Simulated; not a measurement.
# C5H10O2 (4-methyl-1,3-dioxane) at B3LYP/6-31G(d) (Cartesian functions)

What is the vertical ionisation energy of C5H10O2 (4-methyl-1,3-dioxane) at B3LYP/6-31G* (Cartesian functions)? 

The results are computed with an electronic-structure code.

25 further runs of the same task are left out: 25 set aside as unsound or not needed. Runs told in other sessions of the task aren't counted.

## (1) The structure to begin with

C5H10O2 has 17 atoms, charge 0, and is taken as a singlet. SMILES: `CC1CCOCO1`. The coordinates come from a PBE0-D4/def2-TZVP relaxation. This is a higher conformer, about 13 kJ/mol above the lowest found by a separate search.

Some bond lengths: C1–C2 1.520 Å, C2–C3 1.527 Å, C3–C4 1.517 Å, C4–O5 1.413 Å, O5–C6 1.395 Å, C2–O7 1.426 Å, C6–O7 1.394 Å, C1–H8 1.091 Å, C1–H9 1.092 Å, C1–H10 1.093 Å, C2–H11 1.093 Å, C3–H12 1.093 Å, C3–H13 1.094 Å, C4–H14 1.101 Å, C4–H15 1.091 Å, C6–H16 1.104 Å. Some angles: C1–C2–C3 113.8°, C1–C2–O7 112.1°, C3–C2–O7 109.4°, C2–C3–C4 110.5°, C3–C4–O5 110.1°, C4–O5–C6 110.2°, O5–C6–O7 113.1°, C2–O7–C6 113.5°, C1–C2–H11 108.1°, C3–C2–H11 109.0°.

## (2) A single-point energy at B3LYP/6-31G(d) (Cartesian functions)

File in.yaml:

```yaml
crystal:
  periodic: [false, false, false]
  atoms:
    - {symbol: C, position_ang: [0.210760, -1.632870, -0.724210]}
    - {symbol: C, position_ang: [0.886880, -0.297200, -0.462930]}
    - {symbol: C, position_ang: [0.070700, 0.907180, -0.926650]}
    - {symbol: C, position_ang: [-1.043240, 1.204310, 0.059710]}
    - {symbol: O, position_ang: [-0.515170, 1.328310, 1.364660]}
    - {symbol: C, position_ang: [0.148030, 0.156820, 1.729980]}
    - {symbol: O, position_ang: [1.237200, -0.132500, 0.909770]}
    - {symbol: H, position_ang: [0.809890, -2.442320, -0.303440]}
    - {symbol: H, position_ang: [-0.791670, -1.692680, -0.296330]}
    - {symbol: H, position_ang: [0.119940, -1.796610, -1.800680]}
    - {symbol: H, position_ang: [1.848300, -0.296470, -0.982940]}
    - {symbol: H, position_ang: [0.727670, 1.779090, -0.980740]}
    - {symbol: H, position_ang: [-0.337810, 0.729660, -1.925630]}
    - {symbol: H, position_ang: [-1.807030, 0.411500, 0.045760]}
    - {symbol: H, position_ang: [-1.538910, 2.148020, -0.172300]}
    - {symbol: H, position_ang: [-0.569470, -0.682110, 1.732170]}
    - {symbol: H, position_ang: [0.543910, 0.307850, 2.733810]}
basis:
  gaussian: {orbitals: "6-31G*"}
total_charge: 0
hamiltonian: {xc: {name: B3LYP}}
accuracy: high
output: {orbitals: {seedname: orbitals}}
```

The run is started by

```console
$ dft run in.yaml --threads 1 --pin off --max-ram 3480MiB --events-out events.jsonl --progress --plain --runs-dir runs
```

The program printed:

```text
Warning: RAYON_NUM_THREADS=1 ignored (pool sized by the plan → 1); use --threads N
Functional definition: B3LYP
  name "B3LYP"
  parameter a0 = 0.2
  parameter ax = 0.72
  parameter ac = 0.81
  exchange = (1 - a0 - ax)*slater_x + ax*b88_x + a0*exact_x
  correlation = (1 - ac)*vwn_rpa_c + ac*lyp_c
3108 factors; integrals over basis functions are off by at most 3.4e-9 eV
mean field evaluation 1: about -9433.7155 eV, gradient 6.0e1 eV
mean field evaluation 2: about -9431.0132 eV, gradient 7.1e1 eV
mean field evaluation 4: about -9441.5473 eV, gradient 3.1e0 eV
mean field evaluation 8: about -9441.8090 eV, gradient 2.6e-1 eV
mean field evaluation 16: about -9441.8092 eV, gradient 1.2e-4 eV
mean field -9441.80919442 eV, -346.9800880067 hartree, gradient 3.3e-8 eV, S^2 0.000000; 0 other end points of the search recorded, 0 dependent functions left out
reference -9441.80923325 eV, -346.9800894338 hartree; 28, 28 occupied and 97, 97 virtual orbitals, 3108 factors
Total energy: -9441.80923325 eV, -346.9800894338 hartree
```

Run time: 19 s. Hardware: 1 thread of Arm Neoverse V2, shared host; peak memory 0.6 GiB.

## (3) The doublet cation at the same level

File job.yaml:

```yaml
crystal:
  periodic: [false, false, false]
  atoms:
    - {symbol: C, position_ang: [0.210760, -1.632870, -0.724210]}
    - {symbol: C, position_ang: [0.886880, -0.297200, -0.462930]}
    - {symbol: C, position_ang: [0.070700, 0.907180, -0.926650]}
    - {symbol: C, position_ang: [-1.043240, 1.204310, 0.059710]}
    - {symbol: O, position_ang: [-0.515170, 1.328310, 1.364660]}
    - {symbol: C, position_ang: [0.148030, 0.156820, 1.729980]}
    - {symbol: O, position_ang: [1.237200, -0.132500, 0.909770]}
    - {symbol: H, position_ang: [0.809890, -2.442320, -0.303440]}
    - {symbol: H, position_ang: [-0.791670, -1.692680, -0.296330]}
    - {symbol: H, position_ang: [0.119940, -1.796610, -1.800680]}
    - {symbol: H, position_ang: [1.848300, -0.296470, -0.982940]}
    - {symbol: H, position_ang: [0.727670, 1.779090, -0.980740]}
    - {symbol: H, position_ang: [-0.337810, 0.729660, -1.925630]}
    - {symbol: H, position_ang: [-1.807030, 0.411500, 0.045760]}
    - {symbol: H, position_ang: [-1.538910, 2.148020, -0.172300]}
    - {symbol: H, position_ang: [-0.569470, -0.682110, 1.732170]}
    - {symbol: H, position_ang: [0.543910, 0.307850, 2.733810]}
basis:
  gaussian:
    orbitals: "6-31G*"
total_charge: 1
magnetization:
  spin_polarized: true
  initial_magnetization: 1
hamiltonian:
  xc: {name: B3LYP}
accuracy: high
output: {orbitals: {seedname: orbitals}}
```

The run is started by

```console
$ dft run job.yaml --threads 1 --pin off --max-ram 3480MiB --events-out events.jsonl --progress --plain --runs-dir runs
```

The program printed:

```text
Warning: RAYON_NUM_THREADS=1 ignored (pool sized by the plan → 1); use --threads N
Functional definition: B3LYP
  name "B3LYP"
  parameter a0 = 0.2
  parameter ax = 0.72
  parameter ac = 0.81
  exchange = (1 - a0 - ax)*slater_x + ax*b88_x + a0*exact_x
  correlation = (1 - ac)*vwn_rpa_c + ac*lyp_c
3107 factors; integrals over basis functions are off by at most 3.5e-9 eV
mean field evaluation 1: about -9420.4748 eV, gradient 5.1e1 eV
mean field evaluation 2: about -9412.9300 eV, gradient 6.6e1 eV
mean field evaluation 4: about -9431.8126 eV, gradient 9.4e0 eV
mean field evaluation 8: about -9432.3938 eV, gradient 1.2e0 eV
mean field evaluation 16: about -9432.4026 eV, gradient 7.7e-2 eV
mean field evaluation 32: about -9432.4027 eV, gradient 2.6e-6 eV
mean field evaluation 64: about -9432.3876 eV, gradient 3.0e-3 eV
mean field -9432.40274100 eV, -346.6344072195 hartree, gradient 3.9e-8 eV, S^2 0.754141; 3 other end points of the search recorded, 0 dependent functions left out
reference -9432.40277773 eV, -346.6344085694 hartree; 28, 27 occupied and 97, 98 virtual orbitals, 3107 factors
Total energy: -9432.40277773 eV, -346.6344085694 hartree
```

Run time: 92 s. Hardware: 1 thread of Arm Neoverse V2, shared host; peak memory 0.81 GiB.

## (4) Results

At B3LYP/6-31G* (Cartesian functions):

```
                                          quantity          value
                     singlet C5H10O2: total energy  -346.98009 Eh
                      singlet C5H10O2: HOMO energy       -7.03 eV
                      singlet C5H10O2: LUMO energy        2.20 eV
                    singlet C5H10O2: HOMO–LUMO gap        9.23 eV
                      doublet cation: total energy  -346.63441 Eh
doublet cation: HOMO energy (highest over α and β)      -13.20 eV
 doublet cation: LUMO energy (lowest over α and β)      -11.74 eV
                              doublet cation: ⟨S²⟩          0.754
vertical ionisation energy (to the doublet cation)       9.406 eV
```

**Reading.** Removing an electron at fixed nuclei costs 9.41 eV (908 kJ/mol). −ε(HOMO) before ionisation, 7.03 eV, is 2.38 eV below this ionisation energy.
